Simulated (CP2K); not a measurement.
**C2H4FGa (SMILES C=[CH][GaH][F]) at PBE/DZVP-MOLOPT-SR-GTH (core potential)**

Aim: the vertical singlet–triplet gap of C2H4FGa at PBE/DZVP-MOLOPT-SR-GTH (core potential), from 2 runs. 

Program for the calculation: CP2K 2026.2.

## Step 1: The molecule

The species is C2H4FGa (8 atoms), meant as a singlet with charge 0. As SMILES, `C=[CH][GaH][F]`. Geometry: relaxed at PBE0-D4/def2-TZVP. This is one conformer, not always the lowest.

Bond lengths: C1–C2 1.332 Å, C2–Ga3 1.936 Å, Ga3–F4 1.763 Å, C1–H5 1.088 Å, C1–H6 1.088 Å, C2–H7 1.087 Å, Ga3–H8 1.557 Å. Angles: C1–C2–Ga3 120.9°, C2–Ga3–F4 115.4°, C1–C2–H7 118.8°, Ga3–C2–H7 120.3°, C2–C1–H5 122.2°, C2–C1–H6 122.3°, C2–Ga3–H8 129.9°, F4–Ga3–H8 114.7°, H5–C1–H6 115.5°.

## Step 2: A single-point energy at PBE/DZVP-MOLOPT-SR-GTH (core potential)

File gas.inp:

```
&FORCE_EVAL
   METHOD QS
   &DFT
      BASIS_SET_FILE_NAME BASIS_MOLOPT
      POTENTIAL_FILE_NAME GTH_POTENTIALS
      &QS
         METHOD GPW
         EPS_DEFAULT 1.0E-10
      &END QS
      &MGRID
         CUTOFF 400
         REL_CUTOFF 50
         NGRIDS 4
      &END MGRID
      &POISSON
         PERIODIC NONE
         POISSON_SOLVER MULTIPOLE
      &END POISSON
      &SCF
         SCF_GUESS ATOMIC
         EPS_SCF 1.0E-06
         MAX_SCF 50
         &OT
            MINIMIZER DIIS
            PRECONDITIONER FULL_ALL
         &END OT
         &OUTER_SCF
            EPS_SCF 1.0E-06
            MAX_SCF 10
         &END OUTER_SCF
      &END SCF
      &XC
         &XC_FUNCTIONAL PBE
         &END XC_FUNCTIONAL
      &END XC
      &PRINT
         &MOMENTS
            PERIODIC F
            REFERENCE COM
            MAX_MOMENT 1
         &END MOMENTS
         &MO_CUBES
            NLUMO 5
            NHOMO -1
            WRITE_CUBE F
         &END MO_CUBES
         &HIRSHFELD OFF
         &END HIRSHFELD
      &END PRINT
   &END DFT
   &SUBSYS
      &CELL
         ABC 10.9 11.7 7.4
         PERIODIC NONE
      &END CELL
      &COORD
         C     -0.837100     1.175400     0.060900
         C      0.342600     0.569500    -0.065000
         Ga     0.481700    -1.360200    -0.007600
         F      2.110500    -2.006100    -0.199600
         H     -1.762100     0.620500     0.200100
         H     -0.941100     2.257800     0.031600
         H      1.232300     1.179600    -0.202300
         H     -0.626900    -2.436700     0.182000
      &END COORD
      &TOPOLOGY
         &CENTER_COORDINATES
         &END CENTER_COORDINATES
      &END TOPOLOGY
      &KIND C
         BASIS_SET DZVP-MOLOPT-SR-GTH-q4
         POTENTIAL GTH-PBE-q4
      &END KIND
      &KIND Ga
         BASIS_SET DZVP-MOLOPT-SR-GTH-q13
         POTENTIAL GTH-PBE-q13
      &END KIND
      &KIND F
         BASIS_SET DZVP-MOLOPT-SR-GTH-q7
         POTENTIAL GTH-PBE-q7
      &END KIND
      &KIND H
         BASIS_SET DZVP-MOLOPT-SR-GTH-q1
         POTENTIAL GTH-PBE-q1
      &END KIND
   &END SUBSYS
&END FORCE_EVAL
&GLOBAL
   PROJECT_NAME gas
   RUN_TYPE ENERGY
   PRINT_LEVEL MEDIUM
&END GLOBAL
```

The run is started by

```sh
OMP_NUM_THREADS=1 cp2k.psmp -i gas.inp -o gas.out
```

Log, shortened:

```text
CP2K| version string:                                       CP2K version 2026.2
[...]
 GLOBAL| Method name                                                        CP2K
[...]
 GLOBAL| Run type                                                         ENERGY
[...]
 DFT| Spin restricted Kohn-Sham (RKS) calculation                            RKS
 DFT| Multiplicity                                                             1
[...]
 DFT| Charge                                                                   0
[...]
 FUNCTIONAL| PBE:
 QS| Method:                                                                 GPW
[...]
 QS| Density cutoff [a.u.]:                                                200.0
[...]
 QS| Relative density cutoff [a.u.]:                                        25.0
[...]
                             - Atoms:                                          8
[...]
                             - Spherical basis functions:                     84
[...]
 Number of electrons:                                                         32
[...]
     1 OT DIIS     0.15E+00    0.9     0.33448355      -106.9383427520 -1.07E+02
[...]
     5 OT DIIS     0.15E+00    1.0     0.00000026      -112.5432631578 -5.92E-11
  *** SCF run converged in     5 steps ***
[...]
  Overlap energy of the core charge distribution:               0.00000206521654
  Self energy of the core charge distribution:               -193.91826239052475
  Core Hamiltonian energy:                                     57.64545732392466
  Hartree energy:                                              43.45168972741282
  Exchange-correlation energy:                                -19.72214988384917
  Total energy:                                              -112.54326315781989
[...]
                     Mulliken Population Analysis
 #  Atom  Element  Kind  Atomic population                           Net charge
       1     C        1          4.090975                             -0.090975
       2     C        1          4.086968                             -0.086968
       3     Ga       2         12.713925                              0.286075
       4     F        3          7.391664                             -0.391664
       5     H        4          0.944160                              0.055840
       6     H        4          0.935417                              0.064583
       7     H        4          0.935115                              0.064885
       8     H        4          0.901776                              0.098224
 # Total charge                             32.000000                  0.000000
[...]
  Dipole moment [Debye]
    X= -0.2357197E+01 Y=  0.1799700E+01 Z=  0.2485131E+00  Total=      2.9760807
[...]
 HOMO - LUMO gap [eV] :    4.594236
 ENERGY| Total FORCE_EVAL ( QS ) energy [hartree]           -112.543263157819894
[...]
```

Run time: 56 s. Hardware: 1 thread of Arm Neoverse V2, shared host; peak memory 0.73 GiB.

## Step 3: The triplet

File job.inp:

```
&FORCE_EVAL
  METHOD Quickstep
  &DFT
    BASIS_SET_FILE_NAME BASIS_MOLOPT
    POTENTIAL_FILE_NAME GTH_POTENTIALS
    CHARGE 0
    MULTIPLICITY 3
    LSD T
    ! Quickstep
    &QS
      METHOD GPW
      EPS_DEFAULT 1.0E-10
    &END QS
    ! real-space grids
    &MGRID
      CUTOFF 400
      REL_CUTOFF 50
      NGRIDS 4
    &END MGRID
    &POISSON
      PERIODIC NONE
      POISSON_SOLVER MULTIPOLE
    &END POISSON
    &SCF
      SCF_GUESS ATOMIC
      EPS_SCF 1.0E-06
      MAX_SCF 40
      &OT ON
        MINIMIZER DIIS
        PRECONDITIONER FULL_ALL
      &END OT
      &OUTER_SCF
        EPS_SCF 1.0E-06
        MAX_SCF 5
      &END OUTER_SCF
    &END SCF
    &XC
      &XC_FUNCTIONAL PBE
      &END XC_FUNCTIONAL
    &END XC
    ! extra output
    &PRINT
      &MOMENTS
        PERIODIC F
        REFERENCE COM
        MAX_MOMENT 1
      &END MOMENTS
      &MO_CUBES
        NLUMO 5
        NHOMO -1
        WRITE_CUBE F
      &END MO_CUBES
      &HIRSHFELD OFF
      &END HIRSHFELD
    &END PRINT
  &END DFT
  &SUBSYS
    ! box in angstrom
    &CELL
      ABC [angstrom] 10.9 11.7 7.4
      PERIODIC NONE
    &END CELL
    &COORD
      SCALED T
      C    0.40722018   0.60810684   0.50837838
      C    0.51544954   0.55632051   0.49136486
      Ga   0.52821101   0.39138889   0.49912162
      F    0.67764220   0.33618376   0.47317568
      H    0.32235780   0.56067949   0.52718919
      H    0.39767890   0.70061966   0.50441892
      H    0.59707339   0.60846581   0.47281081
      H    0.42650459   0.29938034   0.52474324
    &END COORD
    &KIND C
      BASIS_SET DZVP-MOLOPT-SR-GTH-q4
      POTENTIAL GTH-PBE-q4
    &END KIND
    &KIND Ga
      BASIS_SET DZVP-MOLOPT-SR-GTH-q13
      POTENTIAL GTH-PBE-q13
    &END KIND
    &KIND F
      BASIS_SET DZVP-MOLOPT-SR-GTH-q7
      POTENTIAL GTH-PBE-q7
    &END KIND
    &KIND H
      BASIS_SET DZVP-MOLOPT-SR-GTH-q1
      POTENTIAL GTH-PBE-q1
    &END KIND
  &END SUBSYS
&END FORCE_EVAL

&GLOBAL
  PROJECT_NAME job
  RUN_TYPE ENERGY
  PRINT_LEVEL MEDIUM
&END GLOBAL
```

The run is started by

```sh
OMP_NUM_THREADS=1 cp2k.psmp job.inp > job.out
```

Log, shortened:

```text
CP2K| version string:                                       CP2K version 2026.2
[...]
 GLOBAL| Method name                                                        CP2K
[...]
 GLOBAL| Run type                                                         ENERGY
[...]
 DFT| Spin unrestricted (spin-polarized) Kohn-Sham calculation               UKS
 DFT| Multiplicity                                                             3
[...]
 DFT| Charge                                                                   0
[...]
 FUNCTIONAL| PBE:
 QS| Method:                                                                 GPW
[...]
 QS| Density cutoff [a.u.]:                                                200.0
[...]
 QS| Relative density cutoff [a.u.]:                                        25.0
[...]
                             - Atoms:                                          8
[...]
                             - Spherical basis functions:                     84
[...]
 Number of electrons:                                                         17
[...]
     1 OT DIIS     0.15E+00    1.5     0.15036588      -107.7314527224 -1.08E+02
[...]
    12 OT DIIS     0.15E+00    1.6     0.00000077      -112.3954471631 -1.40E-09
  *** SCF run converged in    12 steps ***
[...]
  Overlap energy of the core charge distribution:               0.00000206521625
  Self energy of the core charge distribution:               -193.91826239052475
  Core Hamiltonian energy:                                     57.90352923004905
  Hartree energy:                                              43.38675655653341
  Exchange-correlation energy:                                -19.76747262442005
  Total energy:                                              -112.39544716314607
[...]
  Dipole moment [Debye]
    X= -0.2590031E+01 Y=  0.2876883E+01 Z=  0.2374266E+00  Total=      3.8782837
[...]
 HOMO - LUMO gap [eV] :    0.608906
 ENERGY| Total FORCE_EVAL ( QS ) energy [hartree]           -112.395447163146073
[...]
```

It took 88 s on 1 thread of Arm Neoverse V2, shared host; peak memory 0.93 GiB.

## Step 4: Summary of results

At PBE/DZVP-MOLOPT-SR-GTH (core potential):

```
                                        quantity          value
                           singlet: total energy  -112.54326 Eh
                          singlet: dipole moment         2.98 D
                            singlet: HOMO energy       -7.02 eV
                            singlet: LUMO energy       -2.43 eV
                          singlet: HOMO–LUMO gap        4.59 eV
                           triplet: total energy  -112.39545 Eh
                          triplet: dipole moment         3.88 D
     triplet: HOMO energy (highest over α and β)       -3.49 eV
                                   triplet: ⟨S²⟩          2.006
vertical energy of the triplet above the singlet       4.022 eV
```

**Reading.** At this shape the triplet lies 4.02 eV (388 kJ/mol) above the singlet.
